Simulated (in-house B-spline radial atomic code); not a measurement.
# Ts⁷³⁺: excited configurations in jj coupling

Wanted: excitation energies of Ts⁷³⁺ as differences of total energies (ΔSCF).

The numbers are computed with in-house B-spline radial atomic code version 1 (Dirac-Hartree-Fock, average of configuration, Fermi nucleus, basis-set limit), except any that are marked as measured or tabulated.

## 1. What is computed

```
element       : tennessine (Z = 117)
charge        : +73
electrons     : 44
configuration : 1s2 2s2 2p6 3s2 3p6 3d10 4s2 4p6 4d-4 4d+4
Hamiltonian   : Dirac-Coulomb
nucleus       : Fermi, rms radius 6.129 fm
```

In configurations, a minus sign after the shell means j = l − 1/2 and a plus sign j = l + 1/2; the count of electrons follows.

The configuration is taken from the isoelectronic series, and need not be the lowest at this charge.

Settings of the run:

```ini
Z = 117
electrons = 44.0
configuration = 1s2 2s2 2p6 3s2 3p6 3d10 4s2 4p6 4d-4 4d+4
hamiltonian = dirac
method = hf
spin_polarised = False
nucleus = fermi
rms_radius = 6.128898200322215
mass_number = 294
atomic_mass = 294.21084
speed_of_light = 137.035999084
```

This reference run was done before. Its total energy is -48772.583682 hartree, and its levels are (the highest eight at most):

```tsv
orbital	occupation	energy (eV)	<r> (bohr)
3p3/2	4	-12879.1	0.1140
3d3/2	4	-12078.3	0.09690
3d5/2	6	-11507.5	0.1034
4s1/2	2	-7736.31	0.2007
4p1/2	2	-7490.89	0.1949
4p3/2	4	-6302.94	0.2311
4d3/2	4	-5928.99	0.2189
4d5/2	4	-5733.10	0.2277
```

## 2. Configuration 1s2 2s2 2p6 3s2 3p6 3d10 4s2 4p-1 4p+4 4d-4 4d+4 4f+1

Changes to the settings of step 1:

```diff
@@ -2,3 +2,3 @@
 electrons = 44.0
-configuration = 1s2 2s2 2p6 3s2 3p6 3d10 4s2 4p6 4d-4 4d+4
+configuration = 1s2 2s2 2p6 3s2 3p6 3d10 4s2 4p-1 4p+4 4d-4 4d+4 4f+1
 hamiltonian = dirac
```

Main fields of the result record, rounded:

```text
{
  "status": "converged",
  "scf [iteration, energy, orbital gradient]": [
    [1, -48488.8523637, 19.7],
    [2, -48687.5176293, 1.93],
    [3, -48690.1840633, 0.839],
    [4, -48690.689641, 0.365],
    [5, -48690.8056648, 0.0476],
    [6, -48690.8076807, 0.000315],
    [7, -48690.8076808, 5.66e-06],
    [8, -48690.8076808, 6.08e-08]
  ],
  "energy [hartree]": {"total": -48690.8076808, "kinetic": 75436.7533358, "nuclear": -131733.577616, "coulomb": 8139.50946289, "exact_exchange": -533.492863412},
  "breit [hartree]": {"gaunt": 101.0365, "retardation": -9.776494, "frequency_dependence": -3.113144},
  "qed [hartree]": {"uehling": -43.44897, "wichmann_kroll": 2.797755},
  "recoil [hartree]": 0.04334289,
  "orbitals [hartree, bohr; first row names the columns]": [
    ["name", "occ", "eps", "<r>"],
    ["1s1/2", 2.0, -8160.1957, 0.0089861],
    ["2s1/2", 2.0, -1839.726, 0.03677],
    ["2p1/2", 2.0, -1802.1933, 0.028049],
    ["2p3/2", 4.0, -1285.7786, 0.042337],
    ["3s1/2", 2.0, -621.79362, 0.097553],
    ["3p1/2", 2.0, -602.82002, 0.089694],
    ["3p3/2", 4.0, -473.59013, 0.11393],
    ["3d3/2", 4.0, -444.10613, 0.096816],
    ["3d5/2", 6.0, -423.27119, 0.10338],
    ["4s1/2", 2.0, -284.06406, 0.20068],
    ["4p1/2", 1.0, -275.51508, 0.19472],
    ["4p3/2", 4.0, -231.68226, 0.23106],
    ["4d3/2", 4.0, -217.61963, 0.21901],
    ["4d5/2", 4.0, -210.86486, 0.22761],
    ["4f7/2", 1.0, -193.49705, 0.20601]
  ],
  "sum_r [bohr^k]": {"-1": 1127.351, "1": 5.667577, "2": 1.118185},
  "energy_minus_base [hartree]": 81.7760016
}
```

Run time: 0.51 s. Hardware: 1 thread, shared host.

energy_minus_base is the energy less that of the reference run.

## 3. Configuration 1s2 2s2 2p6 3s2 3p6 3d10 4s2 4p-1 4p+4 4d-4 4d+4 7s1

Changes to the settings of step 2:

```diff
@@ -2,3 +2,3 @@
 electrons = 44.0
-configuration = 1s2 2s2 2p6 3s2 3p6 3d10 4s2 4p-1 4p+4 4d-4 4d+4 4f+1
+configuration = 1s2 2s2 2p6 3s2 3p6 3d10 4s2 4p-1 4p+4 4d-4 4d+4 7s1
 hamiltonian = dirac
```

Results of the run:

```text
{
  "status": "converged",
  "scf [iteration, energy, orbital gradient]": [
    [1, -48368.9319684, 19.7],
    [2, -48567.0178728, 1.89],
    [3, -48569.4030124, 0.828],
    [4, -48569.8617644, 0.363],
    [5, -48569.9691473, 0.0451],
    [6, -48569.9708339, 0.000319],
    [7, -48569.970834, 3.68e-06],
    [8, -48569.970834, 2.71e-08]
  ],
  "energy [hartree]": {"total": -48569.970834, "kinetic": 75345.222421, "nuclear": -131393.649042, "coulomb": 8009.16707007, "exact_exchange": -530.711283545},
  "breit [hartree]": {"gaunt": 101.0293, "retardation": -9.76315, "frequency_dependence": -3.113912},
  "qed [hartree]": {"uehling": -43.48706, "wichmann_kroll": 2.799952},
  "recoil [hartree]": 0.04342069,
  "orbitals [hartree, bohr; first row names the columns]": [
    ["name", "occ", "eps", "<r>"],
    ["1s1/2", 2.0, -8163.3464, 0.0089862],
    ["2s1/2", 2.0, -1843.0559, 0.036771],
    ["2p1/2", 2.0, -1805.4668, 0.028051],
    ["2p3/2", 4.0, -1289.1183, 0.042339],
    ["3s1/2", 2.0, -625.13575, 0.097519],
    ["3p1/2", 2.0, -606.18825, 0.089672],
    ["3p3/2", 4.0, -476.79594, 0.11385],
    ["3d3/2", 4.0, -447.46312, 0.096764],
    ["3d5/2", 6.0, -426.48397, 0.10328],
    ["4s1/2", 2.0, -286.65043, 0.20019],
    ["4p1/2", 1.0, -278.17151, 0.19421],
    ["4p3/2", 4.0, -233.96913, 0.23029],
    ["4d3/2", 4.0, -220.07165, 0.21811],
    ["4d5/2", 4.0, -213.12234, 0.2267],
    ["7s1/2", 1.0, -72.590653, 0.76534]
  ],
  "sum_r [bohr^k]": {"-1": 1124.447, "1": 6.213823, "2": 1.717809},
  "energy_minus_base [hartree]": 202.612849
}
```

Wall time 0.47 s (1 thread, shared host).

## 4. 1s2 2s2 2p6 3s2 3p6 3d-3 3d+6 4s2 4p6 4d-4 4d+4 7f-1

Changes to the settings of step 3:

```diff
@@ -2,3 +2,3 @@
 electrons = 44.0
-configuration = 1s2 2s2 2p6 3s2 3p6 3d10 4s2 4p-1 4p+4 4d-4 4d+4 7s1
+configuration = 1s2 2s2 2p6 3s2 3p6 3d-3 3d+6 4s2 4p6 4d-4 4d+4 7f-1
 hamiltonian = dirac
```

Results of the run:

```text
{
  "status": "converged",
  "scf [iteration, energy, orbital gradient]": [
    [1, -48187.6135936, 19.6],
    [2, -48386.29016, 1.92],
    [3, -48388.4361568, 0.846],
    [4, -48388.8546192, 0.372],
    [5, -48388.9545196, 0.0443],
    [6, -48388.955923, 0.000261],
    [7, -48388.955923, 5.6e-06],
    [8, -48388.955923, 7.4e-08]
  ],
  "energy [hartree]": {"total": -48388.955923, "kinetic": 75296.2993316, "nuclear": -131058.716684, "coulomb": 7898.141832, "exact_exchange": -524.680402227},
  "breit [hartree]": {"gaunt": 100.7867, "retardation": -9.730122, "frequency_dependence": -3.087451},
  "qed [hartree]": {"uehling": -43.57132, "wichmann_kroll": 2.806852},
  "recoil [hartree]": 0.04280569,
  "orbitals [hartree, bohr; first row names the columns]": [
    ["name", "occ", "eps", "<r>"],
    ["1s1/2", 2.0, -8166.9876, 0.0089869],
    ["2s1/2", 2.0, -1847.4438, 0.036767],
    ["2p1/2", 2.0, -1809.8644, 0.028039],
    ["2p3/2", 4.0, -1293.564, 0.042323],
    ["3s1/2", 2.0, -627.89412, 0.097355],
    ["3p1/2", 2.0, -608.88491, 0.089407],
    ["3p3/2", 4.0, -479.21552, 0.11356],
    ["3d3/2", 3.0, -450.5027, 0.09685],
    ["3d5/2", 6.0, -429.38021, 0.1029],
    ["4s1/2", 2.0, -288.00521, 0.19962],
    ["4p1/2", 2.0, -279.07503, 0.19374],
    ["4p3/2", 4.0, -234.8524, 0.22959],
    ["4d3/2", 4.0, -221.23764, 0.21686],
    ["4d5/2", 4.0, -214.02233, 0.22586],
    ["7f5/2", 1.0, -59.827463, 0.8459]
  ],
  "sum_r [bohr^k]": {"-1": 1121.586, "1": 6.374402, "2": 1.898625},
  "energy_minus_base [hartree]": 383.627759
}
```

It took 0.58 s on 1 thread, shared host.

Radial density 4πr²n(r) and radial functions P(r) = rR(r):

```tsv
r (bohr)	4πr²n	3d5/2	4d5/2	7f5/2
0.00111	108.7	0.0002	0.0002	0.0000
0.00168	149.8	0.0008	0.0005	0.0000
0.00254	191.4	0.0024	0.0017	0.0000
0.00385	220.9	0.0075	0.0052	0.0001
0.00583	222.5	0.0230	0.0160	0.0002
0.00884	197.5	0.0682	0.0474	0.0010
0.0134	183.2	0.1908	0.1319	0.0038
0.0203	215.6	0.4904	0.3351	0.0146
0.0307	235.1	1.1103	0.7387	0.0520
0.0465	193.5	2.1040	1.3082	0.1630
0.0705	213.6	3.0586	1.5527	0.4121
0.107	174.6	3.0063	0.5177	0.7067
0.162	100.7	1.6696	-1.6161	0.4543
0.245	87.98	0.4054	-2.3314	-0.6342
0.371	11.40	0.0294	-0.9549	-0.2494
0.562	0.9690	0.0004	-0.0913	0.9423
0.852	1.620	0.0000	-0.0011	-1.2725
1.29	0.3300	0.0000	0.0000	-0.5745
1.95	0.0001339	0.0000	0.0000	-0.0116
2.96	2.455e-09	0.0000	0.0000	0.0000
```

On the record's full grid the radial density has clear maxima near r = 0.0047, 0.031, 0.087, 0.20, 1.1 bohr.

X-ray form factor of the spherical density:

```tsv
sinθ/λ (1/Å)	f (electrons)
0	44.000
0.1	43.862
0.2	43.464
0.3	42.853
0.4	42.088
0.6	40.304
0.8	38.323
1	36.113
1.4	31.064
1.8	26.151
2.5	19.583
4	13.013
6	8.208
```

## 5. Configuration 1s2 2s2 2p6 3s2 3p6 3d-3 3d+6 4s2 4p6 4d-3 4d+5 6f+1

Changes to the settings of step 4:

```diff
@@ -2,3 +2,3 @@
 electrons = 44.0
-configuration = 1s2 2s2 2p6 3s2 3p6 3d-3 3d+6 4s2 4p6 4d-4 4d+4 7f-1
+configuration = 1s2 2s2 2p6 3s2 3p6 3d-3 3d+6 4s2 4p6 4d-3 4d+5 6f+1
 hamiltonian = dirac
```

Results of the run:

```text
{
  "status": "converged",
  "scf [iteration, energy, orbital gradient]": [
    [1, -48202.0807412, 881.0],
    [2, -47697.0030223, 38.1],
    [3, -47712.4642338, 30.0],
    [4, -47745.5825444, 28.3],
    [5, -48316.7546173, 22.0],
    [6, -48402.0718154, 12.2],
    [7, -48396.7945545, 5.29],
    [8, -48403.9618116, 2.11],
    [9, -48403.9818404, 0.739],
    [10, -48404.134839, 0.244],
    [11, -48404.1552283, 0.0489],
    [12, -48404.1561591, 0.0103],
    [13, -48404.1561595, 0.00062],
    [14, -48404.1561596, 0.000398],
    [15, -48404.1561596, 6.94e-05],
    [16, -48404.1561596, 8.72e-06],
    [17, -48404.1561596, 2.56e-07]
  ],
  "energy [hartree]": {"total": -48404.1561596, "kinetic": 75295.3975289, "nuclear": -131089.612341, "coulomb": 7913.86841585, "exact_exchange": -523.809763514},
  "breit [hartree]": {"gaunt": 100.6948, "retardation": -9.735164, "frequency_dependence": -3.092978},
  "qed [hartree]": {"uehling": -43.57199, "wichmann_kroll": 2.806889},
  "recoil [hartree]": 0.04280521,
  "orbitals [hartree, bohr; first row names the columns]": [
    ["name", "occ", "eps", "<r>"],
    ["1s1/2", 2.0, -8166.7267, 0.0089869],
    ["2s1/2", 2.0, -1847.119, 0.036766],
    ["2p1/2", 2.0, -1809.4793, 0.028036],
    ["2p3/2", 4.0, -1293.2921, 0.042322],
    ["3s1/2", 2.0, -627.47832, 0.097352],
    ["3p1/2", 2.0, -608.41398, 0.089409],
    ["3p3/2", 4.0, -478.82158, 0.11357],
    ["3d3/2", 3.0, -423.0916, 0.089599],
    ["3d5/2", 6.0, -429.06071, 0.10289],
    ["4s1/2", 2.0, -287.57742, 0.19963],
    ["4p1/2", 2.0, -278.32168, 0.19371],
    ["4p3/2", 4.0, -234.58262, 0.22957],
    ["4d3/2", 3.0, -247.82375, 0.22397],
    ["4d5/2", 5.0, -213.63267, 0.22587],
    ["6f7/2", 1.0, -81.805885, 0.59701]
  ],
  "sum_r [bohr^k]": {"-1": 1121.85, "1": 6.134021, "2": 1.497847},
  "energy_minus_base [hartree]": 368.427523
}
```

Run time: 0.95 s. Hardware: 1 thread, shared host.

## 6. Configuration 1s2 2s2 2p6 3s2 3p6 3d10 4s2 4p6 4d-2 4d+5 8d+1

Changes to the settings of step 5:

```diff
@@ -2,3 +2,3 @@
 electrons = 44.0
-configuration = 1s2 2s2 2p6 3s2 3p6 3d-3 3d+6 4s2 4p6 4d-3 4d+5 6f+1
+configuration = 1s2 2s2 2p6 3s2 3p6 3d10 4s2 4p6 4d-2 4d+5 8d+1
 hamiltonian = dirac
```

Results of the run:

```text
{
  "status": "converged",
  "scf [iteration, energy, orbital gradient]": [
    [1, -48392.7110432, 19.8],
    [2, -48591.5182002, 1.94],
    [3, -48593.9143538, 0.849],
    [4, -48594.3759533, 0.371],
    [5, -48594.4840222, 0.0471],
    [6, -48594.4857277, 0.000283],
    [7, -48594.4857277, 6e-06],
    [8, -48594.4857277, 6.38e-08]
  ],
  "energy [hartree]": {"total": -48594.4857277, "kinetic": 75497.8351187, "nuclear": -131561.042461, "coulomb": 8002.21388258, "exact_exchange": -533.492267783},
  "breit [hartree]": {"gaunt": 101.4027, "retardation": -9.7957, "frequency_dependence": -3.090926},
  "qed [hartree]": {"uehling": -43.5544, "wichmann_kroll": 2.805775},
  "recoil [hartree]": 0.04276319,
  "orbitals [hartree, bohr; first row names the columns]": [
    ["name", "occ", "eps", "<r>"],
    ["1s1/2", 2.0, -8162.5665, 0.0089869],
    ["2s1/2", 2.0, -1843.1315, 0.036775],
    ["2p1/2", 2.0, -1805.5041, 0.028047],
    ["2p3/2", 4.0, -1289.363, 0.042343],
    ["3s1/2", 2.0, -625.33696, 0.097535],
    ["3p1/2", 2.0, -606.52225, 0.089597],
    ["3p3/2", 4.0, -477.03733, 0.11388],
    ["3d3/2", 4.0, -447.48532, 0.096917],
    ["3d5/2", 6.0, -426.80616, 0.10327],
    ["4s1/2", 2.0, -287.19646, 0.20019],
    ["4p1/2", 2.0, -277.66446, 0.1943],
    ["4p3/2", 4.0, -234.47282, 0.23028],
    ["4d3/2", 2.0, -220.65536, 0.21791],
    ["4d5/2", 5.0, -213.49732, 0.22674],
    ["8d5/2", 1.0, -46.851501, 1.1451]
  ],
  "sum_r [bohr^k]": {"-1": 1125.879, "1": 6.578763, "2": 2.526842},
  "energy_minus_base [hartree]": 178.097955
}
```

It took 0.91 s on 1 thread, shared host.

## 7. Run with 1s2 2s2 2p6 3s2 3p6 3d10 4s2 4p6 4d-3 4d+5

Changes to the settings of step 6:

```diff
@@ -2,3 +2,3 @@
 electrons = 44.0
-configuration = 1s2 2s2 2p6 3s2 3p6 3d10 4s2 4p6 4d-2 4d+5 8d+1
+configuration = 1s2 2s2 2p6 3s2 3p6 3d10 4s2 4p6 4d-3 4d+5
 hamiltonian = dirac
```

Results of the run:

```text
{
  "status": "converged",
  "scf [iteration, energy, orbital gradient]": [
    [1, -48568.0256032, 19.6],
    [2, -48762.5139576, 1.92],
    [3, -48764.9175628, 0.842],
    [4, -48765.3783078, 0.368],
    [5, -48765.4856284, 0.0472],
    [6, -48765.4873594, 0.000287],
    [7, -48765.4873595, 6.21e-06],
    [8, -48765.4873595, 6.93e-08]
  ],
  "energy [hartree]": {"total": -48765.4873595, "kinetic": 75681.3709387, "nuclear": -132064.398539, "coulomb": 8157.40041003, "exact_exchange": -539.860169027},
  "breit [hartree]": {"gaunt": 101.7049, "retardation": -9.835688, "frequency_dependence": -3.087706},
  "qed [hartree]": {"uehling": -43.54612, "wichmann_kroll": 2.805252},
  "recoil [hartree]": 0.04280287,
  "orbitals [hartree, bohr; first row names the columns]": [
    ["name", "occ", "eps", "<r>"],
    ["1s1/2", 2.0, -8158.2037, 0.0089868],
    ["2s1/2", 2.0, -1838.8765, 0.036779],
    ["2p1/2", 2.0, -1801.2556, 0.028051],
    ["2p3/2", 4.0, -1285.1228, 0.042351],
    ["3s1/2", 2.0, -621.63157, 0.097589],
    ["3p1/2", 2.0, -602.78752, 0.089648],
    ["3p3/2", 4.0, -473.45451, 0.11399],
    ["3d3/2", 4.0, -443.88275, 0.097006],
    ["3d5/2", 6.0, -423.11817, 0.10339],
    ["4s1/2", 2.0, -284.38311, 0.20065],
    ["4p1/2", 2.0, -275.04654, 0.19481],
    ["4p3/2", 4.0, -231.84232, 0.23102],
    ["4d3/2", 3.0, -217.91796, 0.21875],
    ["4d5/2", 5.0, -210.78113, 0.22767]
  ],
  "sum_r [bohr^k]": {"-1": 1130.181, "1": 5.665403, "2": 1.118139},
  "energy_minus_base [hartree]": 7.09632297
}
```

Run time: 0.41 s. Hardware: 1 thread, shared host.

## 8. All configurations in order

| net move | configuration | energy above the reference (eV) | largest <r> (bohr) |
| --- | --- | --- | --- |
| 4d3/2 → 4d5/2 | 1s2 2s2 2p6 3s2 3p6 3d10 4s2 4p6 4d-3 4d+5 | 193.10 | 0.231 |
| 4p1/2 → 4f7/2 | 1s2 2s2 2p6 3s2 3p6 3d10 4s2 4p-1 4p+4 4d-4 4d+4 4f+1 | 2225.24 | 0.231 |
| 2×4d3/2 → 4d5/2, 8d5/2 | 1s2 2s2 2p6 3s2 3p6 3d10 4s2 4p6 4d-2 4d+5 8d+1 | 4846.29 | 1.15 |
| 4p1/2 → 7s | 1s2 2s2 2p6 3s2 3p6 3d10 4s2 4p-1 4p+4 4d-4 4d+4 7s1 | 5513.38 | 0.765 |
| 3d3/2, 4d3/2 → 4d5/2, 6f7/2 | 1s2 2s2 2p6 3s2 3p6 3d-3 3d+6 4s2 4p6 4d-3 4d+5 6f+1 | 10025.4 | 0.597 |
| 3d3/2 → 7f5/2 | 1s2 2s2 2p6 3s2 3p6 3d-3 3d+6 4s2 4p6 4d-4 4d+4 7f-1 | 10439.0 | 0.846 |

What this shows: At the bottom stands 4d3/2 → 4d5/2 (193.10 eV), at the top 3d3/2 → 7f5/2 (10439.0 eV). 2 of them lie more than 2 % above the ionisation threshold that Koopmans' theorem gives (5733.10 eV), where such states can decay by emitting an electron. Two partly filled shells share a symmetry and can mix in the average, which may lower the energy, for: 2×4d3/2 → 4d5/2, 8d5/2; 3d3/2, 4d3/2 → 4d5/2, 6f7/2. These are averages over configurations, without correlation, not spectroscopic levels.
